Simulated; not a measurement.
# Se: which structure wins at one pressure, part 2 of 4

Which of bcc, hcp, sc, beta tin, A7 has the lowest enthalpy for Se at one common pressure? Methods of the runs shown: PAW.

DFT PBE; a cell built from a prototype (bcc type), not taken from measurement. Earlier steps stand in the parts before.

## Step 5: Hcp relaxed under pressure, PAW

File input.yaml:

```yaml
crystal:
  lattice:
    - [3.0534404703, 0.0, 0.0]
    - [-1.5267202351, 2.6443570162, 0.0]
    - [0.0, 0.0, 4.9465735618]
  atoms:
    - { symbol: Se, position: [0.3333333333, 0.6666666667, 0.25] }
    - { symbol: Se, position: [0.6666666667, 0.3333333333, 0.75] }
kpoints:
  mp_grid: { grid: [14, 14, 8] }
scf:
  occupations: { method: fermi_dirac, width: 0.1 }
hamiltonian:
  xc: pbe
  pseudopotentials: { kind: paw }
output:
  forces: true
  stress: true
  eigenvalues: true
relax:
  f_tol: 0.005
  max_steps: 40
  cell: { p_target: 1.6, stress_tol: 0.03 }
```

Run with:

```bash
$ dft run input.yaml --threads 1 --pin off --max-ram 3584MiB --backend cpu --events-out ev --progress --plain --runs-dir out
```

Standard output, cut to the lines that bear on the results:

```text
[...]
Pseudopotentials: kind: paw
Pseudopotential: Se, paw, valence charge 16, recommended cutoff 420 eV (normal)
Functional definition: PBE
[...]
Crystal: 2 atoms, lattice volume = 39.941 Å³
Basis set: ecut = 420 eV, 785 PW (Γ), exchange–correlation on 48×48×72 points (8 copies of the dense FFT grid, shifted against one another)
Bands: 20, of which v1, the nominal top of the filled ones, is band 16 counted from 1 (15 counted from 0)
[...]
relax step   6: F+E_penalty+E_count = -10937.40198018 eV  Δ(F+E_penalty+E_count) = -5.749e-2 eV  max|allowed force component| = 4.626e-18 eV/Å  Δτ_max = 0.0000 Å  P = +4.728 GPa  Ω = 41.557 Å³  energy of the carried Pulay correction = -8.859e-5 eV  (6 SCF iters, dr2 threshold 2.00e-7 eV, accepted)
[...]
SCF iter   5: F=-10937.430711 eV  HF=-10937.430711 eV  |F-HF|=1.26e-7  |Δ(HF+E_count)|=   2.21e-6  Δρ=1.84e-5  dr2=1.65e-7  ethr=6.25e-10  ⟨swp⟩=6.0  Hψ=14561  notcnv=0
[...]
```

## Step 6: The log goes on: hcp relaxed under pressure, PAW files

Output, continued:

```text
relax step   7: F+E_penalty+E_count = -10937.43071076 eV  Δ(F+E_penalty+E_count) = -2.873e-2 eV  max|allowed force component| = 1.214e-17 eV/Å  Δτ_max = 0.0000 Å  P = +1.653 GPa  Ω = 42.972 Å³  energy of the carried Pulay correction = -1.743e-4 eV  (5 SCF iters, dr2 threshold 2.00e-7 eV, accepted)
Crystal: 2 atoms, lattice volume = 43.040 Å³
Basis set: ecut = 420 eV, 841 PW (Γ), exchange–correlation on 48×48×72 points (8 copies of the dense FFT grid, shifted against one another)
iter 1 solved again at ethr=2.28e-8 eV; its pass at ethr=3.10e-3 eV (dr2=7.29e-6 eV) is discarded
SCF iter   1: F=—  HF=-10937.431436 eV  |F-HF|=—  |Δ(HF+E_count)|=         —  Δρ=7.84e-5  dr2=1.78e-6  ethr=2.28e-8  ⟨swp⟩=3.1  Hψ=15709  notcnv=0
preconditioner: auto → Kerker (q_TF=auto, 2.597 Å⁻¹)  [metal: Δε(μ)=0.049 eV  Ē_g=11.113 eV  σ=0.100 eV  W_gap=0.12  n_scr=20 (ndim 8)  ℏωp=19.6 eV  f_vac=0.002  D(μ)=1.09/eV (n_scr^D=8)]
SCF iter   2: F=—  HF=-10937.431454 eV  |F-HF|=—  |Δ(HF+E_count)|=   1.84e-5  Δρ=4.79e-5  dr2=7.37e-7  ethr=5.56e-9  ⟨swp⟩=2.2  Hψ=3411  notcnv=0
SCF iter   3: F=-10937.431454 eV  HF=-10937.431454 eV  |F-HF|=5.58e-9  |Δ(HF+E_count)|=   5.45e-8  Δρ=7.13e-6  dr2=2.31e-8  ethr=1.27e-10  ⟨swp⟩=5.8  Hψ=14205  notcnv=0
SCF 8 converged in 3 iterations: F = -10937.431454 eV  dr2 = 2.31e-8
relax step   8: F+E_penalty+E_count = -10937.43145449 eV  Δ(F+E_penalty+E_count) = -7.437e-4 eV  max|allowed force component| = 6.939e-18 eV/Å  Δτ_max = 0.0000 Å  P = +1.592 GPa  Ω = 43.040 Å³  energy of the carried Pulay correction = -1.782e-4 eV  (3 SCF iters, dr2 threshold 4.06e-8 eV, accepted)
Basis set: ecut = 420 eV, 841 PW (Γ), exchange–correlation on 50×50×54 points (8 copies of the dense FFT grid, shifted against one another)
[... 1 set-up line as earlier in the session ...]
iter 1 solved again at ethr=1.63e-7 eV; its pass at ethr=3.10e-3 eV (dr2=5.22e-5 eV) is discarded
SCF iter   1: F=—  HF=-10937.434290 eV  |F-HF|=—  |Δ(HF+E_count)|=         —  Δρ=1.92e-3  dr2=4.50e-5  ethr=1.63e-7  ⟨swp⟩=2.1  Hψ=16052  notcnv=0
preconditioner: auto → Kerker (q_TF=auto, 2.597 Å⁻¹)  [metal: Δε(μ)=0.049 eV  Ē_g=11.110 eV  σ=0.100 eV  W_gap=0.12  n_scr=20 (ndim 8)  ℏωp=19.6 eV  f_vac=0.002  D(μ)=1.09/eV (n_scr^D=8)]
SCF iter   2: F=—  HF=-10937.438792 eV  |F-HF|=—  |Δ(HF+E_count)|=   4.50e-3  Δρ=9.82e-4  dr2=1.55e-5  ethr=1.41e-7  ⟨swp⟩=2.0  Hψ=4336  notcnv=0
SCF iter   3: F=—  HF=-10937.440200 eV  |F-HF|=—  |Δ(HF+E_count)|=   1.41e-3  Δρ=3.40e-4  dr2=2.96e-6  ethr=4.85e-8  ⟨swp⟩=1.3  Hψ=2449  notcnv=0
SCF iter   4: F=—  HF=-10937.440384 eV  |F-HF|=—  |Δ(HF+E_count)|=   1.84e-4  Δρ=2.25e-5  dr2=1.27e-7  ethr=9.24e-9  ⟨swp⟩=2.0  Hψ=2947  notcnv=0
SCF iter   5: F=—  HF=-10937.440385 eV  |F-HF|=—  |Δ(HF+E_count)|=   4.25e-7  Δρ=3.31e-6  dr2=8.47e-9  ethr=3.96e-10  ⟨swp⟩=2.5  Hψ=3778  notcnv=0
SCF iter   6: F=—  HF=-10937.440385 eV  |F-HF|=—  |Δ(HF+E_count)|=   2.12e-9  Δρ=1.48e-6  dr2=1.47e-9  ethr=2.65e-11  ⟨swp⟩=2.6  Hψ=4030  notcnv=0
SCF iter   7: F=—  HF=-10937.440385 eV  |F-HF|=—  |Δ(HF+E_count)|=  7.37e-10  Δρ=2.28e-7  dr2=2.71e-11  ethr=4.58e-12  ⟨swp⟩=2.0  Hψ=3133  notcnv=0
SCF iter   8: F=-10937.440385 eV  HF=-10937.440385 eV  |F-HF|=1.82e-12  |Δ(HF+E_count)|=  2.18e-11  Δρ=6.43e-8  dr2=1.83e-12  ethr=1.00e-12  ⟨swp⟩=5.0  Hψ=10143  notcnv=0
SCF 9 converged in 8 iterations: F = -10937.440385 eV  dr2 = 1.83e-12
relax step   9: F+E_penalty+E_count = -10937.44038488 eV  Δ(F+E_penalty+E_count) = -8.930e-3 eV  max|allowed force component| = 9.541e-18 eV/Å  Δτ_max = 0.0000 Å  P = +2.021 GPa  Ω = 43.040 Å³  stress off target by 6.19e-1 GPa  SCF on the basis re-selected at this cell (its energy is not comparable with the rows above)  (8 SCF iters)
basis re-selected at this cell: Δ(F+E_penalty+E_count) = -8.930e-3 eV, ΔP = +0.429 GPa vs the last step (what re-selecting the basis moved, of the pressure what is left beyond the Pulay correction that the steps carried, after the strain that the cell walked since its last selection, with what the two solves' SCF thresholds leave and, on support functions, any second-order correction that the steps lacked; it is no measure of the basis error at this ecutwfc). The dense FFT grid was sized anew with the basis: this SCF ran on 25×25×27 points, the steps before it on 24×24×36, so part of this shift can come from that change (see relax.cell in the input reference). This SCF's stress stands 6.19e-1 GPa from its target on what of the cell is left free (relax.cell.stress_tol is 3.00e-2 GPa) and its largest allowed force component is 9.54e-18 eV/Å (relax.f_tol is 5.00e-3 eV/Å): not within both, so this SCF does not close the relaxation
Crystal: 2 atoms, lattice volume = 43.395 Å³
iter 1 solved again at ethr=4.19e-8 eV; its pass at ethr=3.10e-3 eV (dr2=1.34e-5 eV) is discarded
SCF iter   1: F=—  HF=-10937.444994 eV  |F-HF|=—  |Δ(HF+E_count)|=         —  Δρ=2.18e-4  dr2=1.12e-5  ethr=4.19e-8  ⟨swp⟩=3.0  Hψ=14987  notcnv=0
preconditioner: auto → Kerker (q_TF=auto, 2.593 Å⁻¹)  [metal: Δε(μ)=0.016 eV  Ē_g=11.080 eV  σ=0.100 eV  W_gap=0.04  n_scr=20 (ndim 8)  ℏωp=19.5 eV  f_vac=0.005  D(μ)=1.11/eV (n_scr^D=8)]
SCF iter   2: F=—  HF=-10937.444992 eV  |F-HF|=—  |Δ(HF+E_count)|=   1.37e-6  Δρ=1.25e-4  dr2=3.82e-6  ethr=3.49e-8  ⟨swp⟩=1.0  Hψ=2400  notcnv=0
SCF iter   3: F=-10937.444992 eV  HF=-10937.444992 eV  |F-HF|=5.92e-9  |Δ(HF+E_count)|=   2.37e-7  Δρ=8.08e-6  dr2=1.74e-8  ethr=6.25e-10  ⟨swp⟩=3.0  Hψ=9793  notcnv=0
SCF 10 converged in 3 iterations: F = -10937.444992 eV  dr2 = 1.74e-8
relax step  10: F+E_penalty+E_count = -10937.44499196 eV  Δ(F+E_penalty+E_count) = -4.607e-3 eV  max|allowed force component| = 9.541e-18 eV/Å  Δτ_max = 0.0000 Å  P = +1.648 GPa  Ω = 43.395 Å³  energy of the carried Pulay correction = -2.195e-5 eV  (3 SCF iters, dr2 threshold 2.00e-7 eV, accepted)
Crystal: 2 atoms, lattice volume = 43.445 Å³
iter 1 solved again at ethr=1.18e-9 eV; its pass at ethr=3.10e-3 eV (dr2=3.77e-7 eV) is discarded
SCF iter   1: F=—  HF=-10937.445512 eV  |F-HF|=—  |Δ(HF+E_count)|=         —  Δρ=3.93e-5  dr2=4.33e-7  ethr=1.18e-9  ⟨swp⟩=3.0  Hψ=14525  notcnv=0
preconditioner: auto → Kerker (q_TF=auto, 2.593 Å⁻¹)  [metal: Δε(μ)=0.011 eV  Ē_g=11.076 eV  σ=0.100 eV  W_gap=0.03  n_scr=20 (ndim 8)  ℏωp=19.5 eV  f_vac=0.005  D(μ)=1.11/eV (n_scr^D=8)]
SCF iter   2: F=—  HF=-10937.445511 eV  |F-HF|=—  |Δ(HF+E_count)|=   6.27e-7  Δρ=2.33e-5  dr2=1.67e-7  ethr=1.18e-9  ⟨swp⟩=1.9  Hψ=3983  notcnv=0
SCF iter   3: F=-10937.445511 eV  HF=-10937.445511 eV  |F-HF|=1.09e-9  |Δ(HF+E_count)|=   1.52e-8  Δρ=3.25e-6  dr2=3.92e-9  ethr=5.14e-11  ⟨swp⟩=3.0  Hψ=9707  notcnv=0
SCF 11 converged in 3 iterations: F = -10937.445511 eV  dr2 = 3.92e-9
relax step  11: F+E_penalty+E_count = -10937.44551139 eV  Δ(F+E_penalty+E_count) = -5.194e-4 eV  max|allowed force component| = 1.388e-17 eV/Å  Δτ_max = 0.0000 Å  P = +1.604 GPa  Ω = 43.445 Å³  energy of the carried Pulay correction = -2.496e-5 eV  (3 SCF iters, dr2 threshold 1.64e-8 eV, accepted)
iter 1 solved again at ethr=4.33e-8 eV; its pass at ethr=3.10e-3 eV (dr2=1.39e-5 eV) is discarded
SCF iter   1: F=—  HF=-10937.445012 eV  |F-HF|=—  |Δ(HF+E_count)|=         —  Δρ=3.28e-4  dr2=9.89e-7  ethr=4.33e-8  ⟨swp⟩=2.5  Hψ=16253  notcnv=0
preconditioner: auto → Kerker (q_TF=auto, 2.593 Å⁻¹)  [metal: Δε(μ)=0.010 eV  Ē_g=11.076 eV  σ=0.100 eV  W_gap=0.03  n_scr=20 (ndim 8)  ℏωp=19.5 eV  f_vac=0.005  D(μ)=1.11/eV (n_scr^D=8)]
SCF iter   2: F=—  HF=-10937.445398 eV  |F-HF|=—  |Δ(HF+E_count)|=   3.86e-4  Δρ=1.66e-4  dr2=2.53e-7  ethr=3.09e-9  ⟨swp⟩=2.0  Hψ=2868  notcnv=0
SCF iter   3: F=—  HF=-10937.445535 eV  |F-HF|=—  |Δ(HF+E_count)|=   1.37e-4  Δρ=3.13e-6  dr2=6.38e-10  ethr=7.91e-10  ⟨swp⟩=2.0  Hψ=3006  notcnv=0
SCF iter   4: F=—  HF=-10937.445535 eV  |F-HF|=—  |Δ(HF+E_count)|=   4.38e-8  Δρ=7.19e-7  dr2=2.80e-10  ethr=1.99e-12  ⟨swp⟩=2.0  Hψ=4377  notcnv=0
SCF iter   5: F=—  HF=-10937.445535 eV  |F-HF|=—  |Δ(HF+E_count)|=  2.87e-10  Δρ=4.08e-7  dr2=1.12e-10  ethr=1.00e-12  ⟨swp⟩=3.0  Hψ=4416  notcnv=0
SCF iter   6: F=—  HF=-10937.445535 eV  |F-HF|=—  |Δ(HF+E_count)|=  9.82e-11  Δρ=1.68e-7  dr2=2.35e-11  ethr=1.00e-12  ⟨swp⟩=1.7  Hψ=2580  notcnv=0
SCF iter   7: F=-10937.445535 eV  HF=-10937.445535 eV  |F-HF|=0.00e0  |Δ(HF+E_count)|=  7.28e-12  Δρ=4.28e-8  dr2=1.50e-12  ethr=1.00e-12  ⟨swp⟩=5.0  Hψ=9246  notcnv=0
SCF 12 converged in 7 iterations: F = -10937.445535 eV  dr2 = 1.50e-12
relax step  12: F+E_penalty+E_count = -10937.44553544 eV  Δ(F+E_penalty+E_count) = -2.405e-5 eV  max|allowed force component| = 1.128e-17 eV/Å  Δτ_max = 0.0000 Å  P = +1.603 GPa  Ω = 43.445 Å³  stress off target by 5.96e-3 GPa  SCF on the basis re-selected at this cell (its energy is not comparable with the rows above)  (7 SCF iters)
basis re-selected at this cell: Δ(F+E_penalty+E_count) = -2.405e-5 eV, ΔP = -0.000 GPa vs the last step (what re-selecting the basis moved, of the pressure what is left beyond the Pulay correction that the steps carried, after the strain that the cell walked since its last selection, with what the two solves' SCF thresholds leave and, on support functions, any second-order correction that the steps lacked; it is no measure of the basis error at this ecutwfc). This SCF's stress stands 5.96e-3 GPa from its target on what of the cell is left free (relax.cell.stress_tol is 3.00e-2 GPa) and its largest allowed force component is 1.13e-17 eV/Å (relax.f_tol is 5.00e-3 eV/Å): within both
SCF converged after 7 iterations
Free energy (F): -10937.445535 eV
Harris-Foulkes:  -10937.445535 eV  (|F-HF|=0.00e0)
Internal energy: -10937.409261 eV  (E = F + TS)
E sigma→0 (E₀):  -10937.427398 eV
Entropy (-TS):   -0.036274 eV (-18.137 meV/atom)
Fermi energy:    10.265595 eV
--- Per-component energies (eV) ---
  E_band       = -719.494094
  E_kinetic    = 233.644861
  E_local      = -4381.630935  (includes V_loc(G=0)·N_el)
  E_nonlocal   = -1188.086212
  E_hartree    = 2188.702833
  E_xc         = -207.137538
  E_vxc        = -194.697570  (∫ρ·V_xc dr)
  E_paw        = -3824.489819  (= ΣΔE_a)
  E_vpaw       = 433.871213  (= ΣTr[D̂ρ^β])
  E_aug_tail   = -0.001173  (compensation charges beyond the density's cutoff)
  E_ewald      = -3758.411277
  E_smearing   = -0.036274  (= −TS)
  E_closure    = -0.000000  (closes the sum)
  Σ components = -10937.445535   (vs F -10937.445535, Δ=0.00e0)
--- Forces (eV/Å), atoms counted from 1 ---
  atom   1  Se     0.00000000    -0.00000000     0.00000000
  atom   2  Se    -0.00000000     0.00000000    -0.00000000
  max |Σ_I F_I| component: 5.78e-19 eV/Å
--- Stress (GPa, compression-positive) ---
        1.605957       0.000000      -0.000000
        0.000000       1.605957      -0.000000
       -0.000000      -0.000000       1.598504
  P = ⅓ Tr σ = 1.6035 GPa (16.035 kbar)
--- Band table (eV; the first three rows and the last of 120) ---
  k-point 0: bands = ["-38.2520", "-38.2409", "-38.2362", "-38.2362", "-38.2135", "-38.2135", "-38.1707", "-38.1707", "-38.1695", "-38.1695", "-5.8698", "0.0957", "5.2972", "8.0303", "8.0303", "11.1664", "11.1664", "13.7874", "14.4558", "17.6247"]
  k-point 1: bands = ["-38.2515", "-38.2413", "-38.2355", "-38.2355", "-38.2147", "-38.2147", "-38.1704", "-38.1704", "-38.1693", "-38.1693", "-5.7335", "-0.3953", "5.7611", "8.1491", "8.1491", "11.0911", "11.0911", "13.2519", "14.9034", "17.8704"]
  k-point 2: bands = ["-38.2501", "-38.2423", "-38.2337", "-38.2337", "-38.2179", "-38.2179", "-38.1695", "-38.1695", "-38.1689", "-38.1689", "-5.3278", "-1.4748", "6.7885", "8.4950", "8.4950", "10.8276", "10.8276", "12.0478", "16.1884", "18.3771"]
  k-point 119: bands = ["-38.2459", "-38.2459", "-38.2257", "-38.2257", "-38.2247", "-38.2247", "-38.1695", "-38.1695", "-38.1689", "-38.1689", "-2.4456", "-2.4456", "4.0967", "4.0967", "6.7202", "6.7202", "13.5589", "13.5589", "20.1621", "20.1621"]
--- Relaxed structure (10 steps of the walk, 10 accepted, 2 SCFs on fresh bases) ---
  F+E_penalty+E_count = -10937.44553544 eV   max|allowed force component| = 1.128e-17 eV/Å   (the final SCF, on the basis selected at the relaxed cell)
  cell:  # Å, volume = 43.4453 Å³
    - [3.6178332790858176, -3.420349187212394e-11, 1.720383506282648e-33]
    - [-1.8089166395132883, 3.1331355263621763, 4.0621969447157945e-34]
    - [4.087631210907366e-33, 2.4618687974783003e-33, 3.8327876165898513]
  atoms:
    - { symbol: Se, position: [0.3333333333333334, 0.6666666666666667, 0.25000000000000006] }
    - { symbol: Se, position: [0.6666666666666667, 0.33333333333333337, 0.75] }
```

Run time: 35 s. Hardware: 1 thread of Intel Xeon 6975P-C (Granite Rapids), shared host; peak memory 0.46 GiB.

The steps of the relaxation:

```
step  energy from step 1 (eV/cell)  largest force component (eV/Å)  pressure (GPa)  volume (Å³)
   1                        0.0000                          0.0000            1.71        39.94
   2                       -0.1096                          0.0000            1.50        40.00
   3                       -0.2440                          0.0000            2.76        39.70
   4                       -0.4019                          0.0000            4.41        39.61
   5                       -0.5970                          0.0000            2.91        41.27
   6                       -0.6545                          0.0000            4.73        41.56
   7                       -0.6832                          0.0000            1.65        42.97
   8                       -0.6840                          0.0000            1.59        43.04
   9                       -0.6929                          0.0000            2.02        43.04
  10                       -0.6975                          0.0000            1.65        43.40
  11                       -0.6980                          0.0000            1.60        43.45
  12                       -0.6981                          0.0000            1.60        43.45
```

Step 1 is the start. Steps 9, 12 repeat the geometry before on a plane-wave basis chosen anew for that cell, so the energy can jump there without any move; the table keeps such jumps.

| input's cell | before | after | change |
| --- | --- | --- | --- |
| a (Å) | 3.053 | 3.618 | +18.5 % |
| b (Å) | 3.053 | 3.618 | +18.5 % |
| c (Å) | 4.947 | 3.833 | -22.5 % |
| volume (Å³/atom) | 19.97 | 21.72 | +8.8 % |

Read from it: pressure 1.60 GPa; no gap.

(Continued in part 3 of 4.)
